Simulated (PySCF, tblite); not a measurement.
# C2H2FP: metal-cation adducts, part 3 of 3

tblite 0.8.0 and PySCF 2.14.0. Atoms count from 0. The steps go on from the part before.

### Step 24. Harmonic vibrations (C₂H₂FNaP+): B3LYP/6-31G*

The job: settings as JSON, then the geometry in Å.

```
{"job": {"xc": "B3LYP", "basis": "6-31G*", "grid": 2, "kind": "hessian"}, "charge": 1, "multiplicity": 1}
F     -0.975047    -0.577676     1.761396
C     -0.268238    -0.109315     0.664278
C     -0.476429     0.568288    -0.407975
P      1.353537     0.055176    -0.111806
H     -1.121441     1.115345    -1.078184
H      1.384388    -1.181749    -0.843953
Na    -1.833229    -1.079557     3.638925
```

Standard output:

```text
coarse grid: 7752 points
cycle   1  E = -680.6190911821  dE =  7.457e-01  |g| = 4.094e-01  |ddm| = 2.654e+00
cycle   2  E = -680.5793839396  dE =  3.971e-02  |g| = 5.982e-01  |ddm| = 6.469e-01
cycle   3  E = -680.6483638977  dE = -6.898e-02  |g| = 9.913e-02  |ddm| = 4.645e-01
cycle   4  E = -680.6504536190  dE = -2.090e-03  |g| = 5.037e-02  |ddm| = 1.239e-01
cycle   5  E = -680.6510042236  dE = -5.506e-04  |g| = 6.924e-03  |ddm| = 4.371e-02
cycle   6  E = -680.6510151109  dE = -1.089e-05  |g| = 1.841e-03  |ddm| = 1.015e-02
cycle   7  E = -680.6510160933  dE = -9.824e-07  |g| = 6.079e-04  |ddm| = 3.216e-03
final grid: 68008 points
cycle   8  E = -680.6069491903  dE = -1.133e-05  |g| = 7.037e-03  |ddm| = 1.299e-02
cycle   9  E = -680.6069336807  dE =  1.551e-05  |g| = 1.154e-02  |ddm| = 1.396e-02
cycle  10  E = -680.6069584906  dE = -2.481e-05  |g| = 7.485e-04  |ddm| = 9.030e-03
cycle  11  E = -680.6069586150  dE = -1.244e-07  |g| = 3.175e-04  |ddm| = 9.108e-04
cycle  12  E = -680.6069586404  dE = -2.541e-08  |g| = 3.559e-05  |ddm| = 2.862e-04
cycle  13  E = -680.6069586407  dE = -3.453e-10  |g| = 1.096e-05  |ddm| = 5.980e-05
cycle  14  E = -680.6069586408  dE = -3.979e-11  |g| = 1.718e-06  |ddm| = 1.665e-05
converged SCF energy = -680.6069586408

mode    cm-1
  1      25.8
  2      32.1
  3     224.1
  4     310.6
  5     318.1
  6     580.5
  7     663.9
  8     728.0
  9     784.0
 10     915.1
 11     977.8
 12    1043.7
 13    1811.7
 14    2309.2
 15    3327.0
ZPE 84.048  H(298)-E 103.668  G(298)-E 2.200 kJ/mol  S 340.32 J/(mol K)
```

It took 2.7 min on 1 thread of AMD EPYC, shared host; peak memory 1.3 GiB.

Zero-point energy 84.05 kJ/mol (xTB gave 79.29).

### Step 25. Single point (C2H2FNaP+): wB97X-D3(BJ)/def2-TZVP

Geometry: B3LYP/6-31G*.

Settings changed since step 24:

```diff
@@ -1,2 +1,2 @@
-{"job": {"xc": "B3LYP", "basis": "6-31G*", "grid": 2, "kind": "hessian"}, "charge": 1, "multiplicity": 1}
+{"job": {"kind": "sp", "xc": "wB97X", "basis": "def2-TZVP", "d3": "d3bj", "grid": 2}, "charge": 1, "multiplicity": 1}
 F     -0.975047    -0.577676     1.761396
```

Standard output:

```text
coarse grid: 7752 points
cycle   1  E = -680.7084540442  dE =  7.810e-01  |g| = 4.788e-01  |ddm| = 2.218e+00
cycle   2  E = -680.7228159453  dE = -1.436e-02  |g| = 4.725e-01  |ddm| = 5.224e-01
cycle   3  E = -680.7588336439  dE = -3.602e-02  |g| = 5.136e-02  |ddm| = 2.382e-01
cycle   4  E = -680.7595461306  dE = -7.125e-04  |g| = 1.774e-02  |ddm| = 7.553e-02
cycle   5  E = -680.7596472849  dE = -1.012e-04  |g| = 6.388e-03  |ddm| = 2.820e-02
cycle   6  E = -680.7596633414  dE = -1.606e-05  |g| = 2.287e-03  |ddm| = 9.436e-03
cycle   7  E = -680.7596659947  dE = -2.653e-06  |g| = 9.035e-04  |ddm| = 4.105e-03
final grid: 68008 points
cycle   8  E = -680.7665521443  dE = -7.200e-05  |g| = 3.962e-03  |ddm| = 2.867e-02
cycle   9  E = -680.7665533732  dE = -1.229e-06  |g| = 3.058e-03  |ddm| = 4.179e-03
cycle  10  E = -680.7665547988  dE = -1.426e-06  |g| = 5.613e-04  |ddm| = 1.902e-03
cycle  11  E = -680.7665548516  dE = -5.283e-08  |g| = 2.273e-04  |ddm| = 4.627e-04
cycle  12  E = -680.7665548634  dE = -1.175e-08  |g| = 5.724e-05  |ddm| = 2.219e-04
cycle  13  E = -680.7665548649  dE = -1.559e-09  |g| = 2.405e-05  |ddm| = 9.611e-05
converged SCF energy = -680.7665548649
```

Wall time 16 s (1 thread of AMD EPYC, shared host); peak memory 0.66 GiB.

### Step 26. Metal-cation adducts: wB97X-D3(BJ)/def2-TZVP

This step combines the energies above: geometries from B3LYP/6-31G*, zero-point and thermal terms from B3LYP/6-31G*.

The job: settings as JSON, then the geometry in Å.

```
{"job": {"kind": "mc", "partners": ["Ag+", "K+", "Na+"], "geom": {"xc": "B3LYP", "basis": "6-31G*", "grid": 1}, "hess": 1, "level": {"xc": "wB97X", "basis": "def2-TZVP", "d3": "d3bj"}}, "charge": 0, "multiplicity": 1}
F     -1.003557    -0.466128     1.713979
C     -0.307924    -0.049436     0.668950
C     -0.409952     0.590832    -0.450948
P      1.353792     0.039489    -0.066309
H     -1.026491     1.121364    -1.160281
H      1.400327    -1.232975    -0.750164
```

Output (the driver's rows laid out field by field):

```text
metal-cation adducts, wB97X-D3(BJ)/def2-TZVP // B3LYP/6-31G*

row 1
  formula                 C2H2FKP
  charge                  1
  multiplicity            1
  smiles                  FC1=CP1.[K+]
  kept                    yes
  pieces                  1
  point_group             C1
  partner                 K+
  start_atom              0
  bound_to                3 P 3.31
  nearest                 3 P 3.31
  parent_bonds_kept       yes
  electronic              60.92
  enthalpy                58.69
  free_energy             31.52

row 2
  formula                 C2H2FNaP
  charge                  1
  multiplicity            1
  smiles                  FC1=CP1.[Na+]
  kept                    yes
  pieces                  1
  point_group             C1
  partner                 Na+
  start_atom              1
  bound_to                3 P 2.847
  nearest                 3 P 2.847
  parent_bonds_kept       yes
  electronic              93.05
  enthalpy                90.31
  free_energy             61.41
  partner_charge          0.881

row 3
  formula                 C2H2FNaP
  charge                  1
  multiplicity            1
  smiles                  FC1=CP1.[Na+]
  kept                    yes
  pieces                  1
  point_group             C1
  partner                 Na+
  start_atom              0
  bound_to                0 F 2.124
  nearest                 0 F 2.124
  parent_bonds_kept       yes
  electronic              62.1
  enthalpy                61.27
  free_energy             34.4
  partner_charge          0.958
```

It took 15 min on 1 thread of AMD EPYC, shared host; peak memory 0.66 GiB.

Some single points behind these values are not shown above.

Energy given off on binding (kJ/mol, gas phase, 298 K for the thermal columns):

```tsv
partner	nearest atom	electronic	enthalpy	free energy
K+	P3, 3.31 Å	60.9	58.7	31.5
Na+ at P3	P3, 2.85 Å	93.0	90.3	61.4
Na+ at F0	F0, 2.12 Å	62.1	61.3	34.4
```

### Step 27. Summary of results

What follows sums up all 3 parts.

| quantity | value |
| --- | --- |
| strongest single infrared mode (GFN2-xTB) | 2093 cm⁻¹, 238 km/mol |
| zero-point energy (GFN2-xTB) | 19.0 kcal/mol |
| point group | C1 |
| rotational constants (main isotopes) | 16.15, 4.43, 3.57 GHz |
| binding enthalpy (−ΔH), K+ (wB97X-D3(BJ)/def2-TZVP) | 58.7 kJ/mol |
| binding enthalpy (−ΔH), Na+ at P3 (wB97X-D3(BJ)/def2-TZVP) | 90.3 kJ/mol |
| binding enthalpy (−ΔH), Na+ at F0 (wB97X-D3(BJ)/def2-TZVP) | 61.3 kJ/mol |

In words: No mode is imaginary among the 12: a minimum at this level. The strongest single mode, at 2093 cm⁻¹, moves mainly H5. GFN2-xTB is a fitted tight-binding method: band positions and strengths are rough. Its intensities can rank the bands wrongly. Relaxing lowered the energy by 0.027 eV in 7 steps; the close pair that moved most is C2–P3, from 1.862 to 1.888 Å (B3LYP/6-31G*). At wB97X-D3(BJ)/def2-TZVP the binding enthalpy (−ΔH) runs from 58.7 kJ/mol (K+) to 90.3 kJ/mol (Na+ at P3).
